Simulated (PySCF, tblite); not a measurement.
# AlClF2: bond homolysis

Aim: compute the bond homolysis of AlClF2 (`[F][Al]([F])[Cl]`).

Computed with tblite 0.8.0 and PySCF 2.14.0 and routines of our own; the level stands in each step. Atoms count from 0.

### Step 1. The system as given

4 atoms, charge 0, multiplicity 1; geometry from: start built from the parent or by distance geometry.

### Step 2. Geometry optimisation with GFN2-xTB

The job: settings as JSON, then the geometry in Å.

```
{"job": {"kind": "relax", "xc": "GFN2-xTB", "basis": "xTB"}, "charge": 0, "multiplicity": 1}
F     -1.169500    -1.377300    -0.222100
Al    -0.036700     0.001300    -0.523900
F     -0.703500     1.649200    -0.666200
Cl     1.930200    -0.263700     0.494800
```

On the command line:

```bash
$ OMP_NUM_THREADS=1 python redox_run.py task.json out
```

This one command runs all jobs of the session in turn.

Standard output:

```text
step      E/eV     max force
  0    -415.69192    2.578
  1    -416.01371    2.154
  2    -416.43042    3.707
  3    -416.64751    0.821
  4    -416.67294    0.508
  5    -416.68429    0.463
  6    -416.69808    0.471
  7    -416.70779    0.249
  8    -416.70975    0.112
  9    -416.71077    0.109
 10    -416.71155    0.126
 11    -416.71304    0.145
 12    -416.71435    0.114
 13    -416.71499    0.039
 14    -416.71508    0.010
 15    -416.71508    0.009
```

Step by step:

```
step  energy from step 0 (eV)  largest force (eV/Å)
   0                   0.0000                2.5781
   1                  -0.3218                2.1537
   2                  -0.7385                3.7068
   3                  -0.9556                0.8214
   4                  -0.9810                0.5084
   5                  -0.9924                0.4631
   6                  -1.0062                0.4707
   7                  -1.0159                0.2487
   8                  -1.0178                0.1125
   9                  -1.0189                0.1089
  10                  -1.0196                0.1264
  11                  -1.0211                0.1452
  12                  -1.0224                0.1137
  13                  -1.0231                0.0392
  14                  -1.0232                0.0102
  15                  -1.0232                0.0093
```

Distances of close pairs at the start and the end, largest changes first:

```
   bond  before (Å)  after (Å)  change (Å)
Al1–Cl3       2.231      2.008      -0.223
 F0–Al1       1.810      1.643      -0.166
 Al1–F2       1.783      1.643      -0.140
```

The end geometry stands in the next job.

### Step 3. Infrared spectrum with GFN2-xTB

The job: settings as JSON, then the geometry in Å.

```
{"job": {"kind": "ir", "xc": "GFN2-xTB", "basis": "xTB"}, "charge": 0, "multiplicity": 1}
F     -1.123261    -1.220098    -0.338428
Al    -0.038734     0.010827    -0.244471
F     -0.670272     1.452453    -0.717180
Cl     1.852736    -0.233636     0.382732
```

Standard output:

```text
mode    cm-1     km/mol
  1     145.9     10.25
  2     188.8     43.78
  3     264.1     37.89
  4     503.3      3.47
  5     793.4    159.48
  6     837.5    124.31
ZPE 16.347  H(298)-E 31.687  G(298)-E -58.440 kJ/mol  S 302.29 J/(mol K)
```

The strongest bands and the atoms that carry them (share of the mass-weighted mode):

```
cm⁻¹  km/mol                                 atoms
 146    10.2  F0 27 %, F2 27 %, Cl3 24 %, Al1 22 %
 189    43.8            F0 39 %, F2 39 %, Cl3 14 %
 264    37.9            Al1 71 %, F2 12 %, F0 12 %
 503     3.5  Cl3 45 %, F2 21 %, F0 21 %, Al1 13 %
 793   159.5            Al1 52 %, F0 22 %, F2 21 %
 838   124.3            Al1 49 %, F2 26 %, F0 25 %
```

### Step 4. Optimising the geometry at PBE0-D3(BJ)/def2-SVP

The job: settings as JSON, then the geometry in Å.

```
{"job": {"xc": "PBE0", "basis": "def2-SVP", "d3": "d3bj", "grid": 1, "kind": "geom"}, "charge": 0, "multiplicity": 1}
F     -1.123261    -1.220098    -0.338428
Al    -0.038734     0.010827    -0.244471
F     -0.670272     1.452453    -0.717180
Cl     1.852736    -0.233636     0.382732
```

Standard output:

```text
step   0  E = -901.69463284  max force = 0.026076
step   1  E = -901.69647526  max force = 0.004012
step   2  E = -901.69676707  max force = 0.001491
step   3  E = -901.69683924  max force = 0.000903
step   4  E = -901.69670955  max force = 0.002646
step   5  E = -901.69672897  max force = 0.002131
step   6  E = -901.69674135  max force = 0.001335
step   7  E = -901.69674838  max force = 0.000441
step   8  E = -901.69674782  max force = 0.000477
optimisation converged
```

Run time: 9.9 s. Hardware: 1 thread of Arm Neoverse V1, shared host.

Step by step: (the energy doesn't fall at every step)

```
step  energy from step 0 (eV)  largest force component (eV/Å)
   0                   0.0000                          1.3409
   1                  -0.0501                          0.2063
   2                  -0.0581                          0.0767
   3                  -0.0600                          0.0464
   4                  -0.0565                          0.1361
   5                  -0.0570                          0.1096
   6                  -0.0574                          0.0686
   7                  -0.0576                          0.0227
   8                  -0.0576                          0.0245
```

Close pairs (by a distance rule), those that changed most:

```
   bond  before (Å)  after (Å)  change (Å)
Al1–Cl3       2.008      2.066      +0.058
 F0–Al1       1.643      1.647      +0.003
 Al1–F2       1.643      1.646      +0.003
```

The end geometry stands in the next job.

```
                         at the end point                value
  point group (found at 0.08 Å tolerance)                  C2v
rotational constants (GHz, main isotopes)  6.606, 3.172, 2.143
                        dipole moment (D)                 0.43
```

### Step 5. Harmonic vibrations (AlClF2): PBE0-D3(BJ)/def2-SVP

The job: settings as JSON, then the geometry in Å.

```
{"job": {"xc": "PBE0", "basis": "def2-SVP", "d3": "d3bj", "grid": 2, "kind": "hessian"}, "charge": 0, "multiplicity": 1}
F     -0.898626    -1.433344    -0.176730
Al    -0.087458    -0.002917    -0.259909
F     -0.857273     1.318062    -0.870886
Cl     1.867646     0.130067     0.394705
```

Standard output:

```text
coarse grid: 5424 points
cycle   1  E = -901.4656351487  dE =  1.732e-01  |g| = 8.369e-01  |ddm| = 2.164e+00
cycle   2  E = -901.2915207711  dE =  1.741e-01  |g| = 1.340e+00  |ddm| = 1.533e+00
cycle   3  E = -901.5923330273  dE = -3.008e-01  |g| = 5.914e-02  |ddm| = 9.289e-01
cycle   4  E = -901.5931248690  dE = -7.918e-04  |g| = 2.347e-02  |ddm| = 9.706e-02
cycle   5  E = -901.5932724848  dE = -1.476e-04  |g| = 2.481e-03  |ddm| = 2.833e-02
cycle   6  E = -901.5932740723  dE = -1.587e-06  |g| = 5.888e-04  |ddm| = 2.880e-03
final grid: 46848 points
cycle   7  E = -901.6966657865  dE = -1.600e-05  |g| = 3.213e-03  |ddm| = 8.393e-03
cycle   8  E = -901.6966644206  dE =  1.366e-06  |g| = 4.353e-03  |ddm| = 5.470e-03
cycle   9  E = -901.6966677182  dE = -3.298e-06  |g| = 2.974e-04  |ddm| = 2.989e-03
cycle  10  E = -901.6966677347  dE = -1.648e-08  |g| = 1.081e-04  |ddm| = 4.137e-04
cycle  11  E = -901.6966677375  dE = -2.885e-09  |g| = 1.183e-05  |ddm| = 1.266e-04
cycle  12  E = -901.6966677376  dE = -3.160e-11  |g| = 2.500e-06  |ddm| = 1.238e-05
converged SCF energy = -901.6966677376

mode    cm-1
  1     188.3
  2     234.9
  3     263.8
  4     519.3
  5     852.9
  6     982.2
ZPE 18.192  H(298)-E 33.014  G(298)-E -55.994 kJ/mol  S 298.53 J/(mol K)
```

Run time: 21 s. Hardware: 1 thread of Arm Neoverse V1, shared host; peak memory 0.86 GiB.

Zero-point energy 18.19 kJ/mol (xTB gave 16.35).

### Step 6. Single point (AlClF₂): M06-2X/def2-TZVP

Geometry: PBE0-D3(BJ)/def2-SVP.

The job: settings as JSON, then the geometry in Å.

```
{"job": {"kind": "sp", "xc": "M06-2X", "basis": "def2-TZVP", "grid": 3}, "charge": 0, "multiplicity": 1}
F     -0.898626    -1.433344    -0.176730
Al    -0.087458    -0.002917    -0.259909
F     -0.857273     1.318062    -0.870886
Cl     1.867646     0.130067     0.394705
```

Standard output:

```text
coarse grid: 23272 points
cycle   1  E = -902.4603068207  dE =  1.031e-01  |g| = 7.362e-01  |ddm| = 1.951e+00
cycle   2  E = -902.4183127554  dE =  4.199e-02  |g| = 9.894e-01  |ddm| = 8.700e-01
cycle   3  E = -902.5567970267  dE = -1.385e-01  |g| = 3.641e-02  |ddm| = 4.364e-01
cycle   4  E = -902.5570566592  dE = -2.596e-04  |g| = 2.049e-02  |ddm| = 4.979e-02
cycle   5  E = -902.5571458479  dE = -8.919e-05  |g| = 2.633e-03  |ddm| = 1.629e-02
cycle   6  E = -902.5571478460  dE = -1.998e-06  |g| = 5.197e-04  |ddm| = 2.777e-03
final grid: 66584 points
cycle   7  E = -902.5576265167  dE = -7.125e-06  |g| = 3.731e-03  |ddm| = 1.042e-02
cycle   8  E = -902.5576266403  dE = -1.235e-07  |g| = 3.533e-03  |ddm| = 3.649e-03
cycle   9  E = -902.5576283666  dE = -1.726e-06  |g| = 4.897e-04  |ddm| = 1.873e-03
cycle  10  E = -902.5576283984  dE = -3.184e-08  |g| = 7.170e-05  |ddm| = 2.701e-04
cycle  11  E = -902.5576283996  dE = -1.225e-09  |g| = 2.847e-05  |ddm| = 7.107e-05
converged SCF energy = -902.5576283996
```

Wall time 5 s (1 thread of Arm Neoverse V1, shared host); peak memory 0.53 GiB.

### Step 7. Relaxing the molecule with GFN2-xTB

This step treats AlClF radical, labelled `[F][Al][Cl]` (the label fixes atoms and charge, not where charge and spin sit).

The job: settings as JSON, then the geometry in Å.

```
{"job": {"kind": "relax", "xc": "GFN2-xTB", "basis": "xTB"}, "charge": 0, "multiplicity": 2}
Al    -0.071200    -0.009000    -0.265200
F     -0.868000     1.326700    -0.893900
Cl     1.885100     0.122500     0.397900
```

Standard output:

```text
step      E/eV     max force
  0    -284.46707    0.561
  1    -284.47404    0.384
  2    -284.47924    0.173
  3    -284.47993    0.154
  4    -284.48572    0.295
  5    -284.48880    0.327
  6    -284.49225    0.185
  7    -284.49289    0.040
  8    -284.49291    0.002
```

Along the way:

```
step  energy from step 0 (eV)  largest force (eV/Å)
   0                   0.0000                0.5613
   1                  -0.0070                0.3838
   2                  -0.0122                0.1729
   3                  -0.0129                0.1542
   4                  -0.0187                0.2950
   5                  -0.0217                0.3268
   6                  -0.0252                0.1845
   7                  -0.0258                0.0398
   8                  -0.0258                0.0022
```

Close pairs (by a distance rule), those that changed most:

```
   bond  before (Å)  after (Å)  change (Å)
Al0–Cl2       2.070      2.051      -0.018
 Al0–F1       1.678      1.664      -0.013
```

The final coordinates are the input of the step that follows.

### Step 8. Harmonic vibrations with GFN2-xTB

The job: settings as JSON, then the geometry in Å.

```
{"job": {"kind": "ir", "xc": "GFN2-xTB", "basis": "xTB"}, "charge": 0, "multiplicity": 2}
Al    -0.016390     0.084638    -0.269838
F     -0.951194     1.300009    -0.916648
Cl     1.913460     0.055490     0.425289
```

Standard output:

```text
mode    cm-1     km/mol
  1     109.7      8.33
  2     496.4     21.48
  3     755.4    141.72
ZPE 8.143  H(298)-E 20.777  G(298)-E -64.465 kJ/mol  S 285.90 J/(mol K)
```

Which atoms move in the most intense modes:

```
cm⁻¹  km/mol                        atoms
 110     8.3  F1 43 %, Al0 36 %, Cl2 21 %
 496    21.5  Cl2 45 %, Al0 40 %, F1 15 %
 755   141.7            F1 49 %, Al0 49 %
```

### Step 9. Geometry optimisation at PBE0-D3(BJ)/def2-SVP

This step treats AlClF radical, labelled `[F][Al][Cl]` (the label fixes atoms and charge, not where charge and spin sit).

The job: settings as JSON, then the geometry in Å.

```
{"job": {"xc": "PBE0", "basis": "def2-SVP", "d3": "d3bj", "grid": 1, "kind": "geom"}, "charge": 0, "multiplicity": 2}
Al    -0.016390     0.084638    -0.269838
F     -0.951194     1.300009    -0.916648
Cl     1.913460     0.055490     0.425289
```

Standard output:

```text
step   0  E = -801.90736869  max force = 0.023848
step   1  E = -801.91085734  max force = 0.004309
step   2  E = -801.91100997  max force = 0.001849
step   3  E = -801.91102772  max force = 0.000928
step   4  E = -801.91099567  max force = 0.000291
step   5  E = -801.91102829  max force = 0.000335
optimisation converged
```

Run time: 5.5 s. Hardware: 1 thread of Arm Neoverse V1, shared host.

Step by step:

```
step  energy from step 0 (eV)  largest force component (eV/Å)
   0                   0.0000                          1.2263
   1                  -0.0949                          0.2216
   2                  -0.0991                          0.0951
   3                  -0.0996                          0.0477
   4                  -0.0987                          0.0150
   5                  -0.0996                          0.0172
```

Close pairs (by a distance rule), those that changed most:

```
   bond  before (Å)  after (Å)  change (Å)
Al0–Cl2       2.051      2.108      +0.056
 Al0–F1       1.664      1.664      +0.000
```

The end geometry stands in the next job.

```
                         at the end point                 value
  point group (found at 0.08 Å tolerance)                    Cs
rotational constants (GHz, main isotopes)  34.107, 3.574, 3.235
                        dipole moment (D)                  1.76
                                     ⟨S²⟩                 0.752
```

### Step 10. Harmonic vibrations (AlClF radical): PBE0-D3(BJ)/def2-SVP

The job: settings as JSON, then the geometry in Å.

```
{"job": {"xc": "PBE0", "basis": "def2-SVP", "d3": "d3bj", "grid": 2, "kind": "hessian"}, "charge": 0, "multiplicity": 2}
Al    -0.122070    -0.001886    -0.306681
F     -0.801115     1.422586    -0.835965
Cl     1.869941     0.019200     0.382019
```

Standard output:

```text
coarse grid: 4336 points
cycle   1  E = -801.7251651944  dE =  1.145e-01  |g| = 4.666e-01  |ddm| = 1.332e+00
cycle   2  E = -801.5207101427  dE =  2.045e-01  |g| = 9.017e-01  |ddm| = 1.067e+00
cycle   3  E = -801.8173825965  dE = -2.967e-01  |g| = 6.602e-02  |ddm| = 6.566e-01
cycle   4  E = -801.8195091978  dE = -2.127e-03  |g| = 3.094e-02  |ddm| = 1.176e-01
cycle   5  E = -801.8200776663  dE = -5.685e-04  |g| = 2.879e-03  |ddm| = 4.087e-02
cycle   6  E = -801.8200859334  dE = -8.267e-06  |g| = 1.234e-03  |ddm| = 6.508e-03
final grid: 35240 points
cycle   7  E = -801.9109959832  dE = -9.315e-06  |g| = 1.591e-03  |ddm| = 4.913e-03
cycle   8  E = -801.9109956545  dE =  3.287e-07  |g| = 1.813e-03  |ddm| = 3.663e-03
cycle   9  E = -801.9109973176  dE = -1.663e-06  |g| = 2.366e-04  |ddm| = 1.959e-03
cycle  10  E = -801.9109973350  dE = -1.736e-08  |g| = 8.460e-05  |ddm| = 2.205e-04
cycle  11  E = -801.9109973385  dE = -3.468e-09  |g| = 1.510e-05  |ddm| = 9.487e-05
cycle  12  E = -801.9109973387  dE = -2.257e-10  |g| = 4.635e-06  |ddm| = 3.235e-05
cycle  13  E = -801.9109973387  dE = -2.399e-11  |g| = 9.700e-07  |ddm| = 9.884e-06
converged SCF energy = -801.9109973387

mode    cm-1
  1     192.7
  2     516.3
  3     863.9
ZPE 9.408  H(298)-E 21.546  G(298)-E -62.893 kJ/mol  S 283.21 J/(mol K)
```

It took 12 s on 1 thread of Arm Neoverse V1, shared host; peak memory 0.64 GiB.

Zero-point energy 9.41 kJ/mol (xTB gave 8.14).

[end of part 1 of 2]
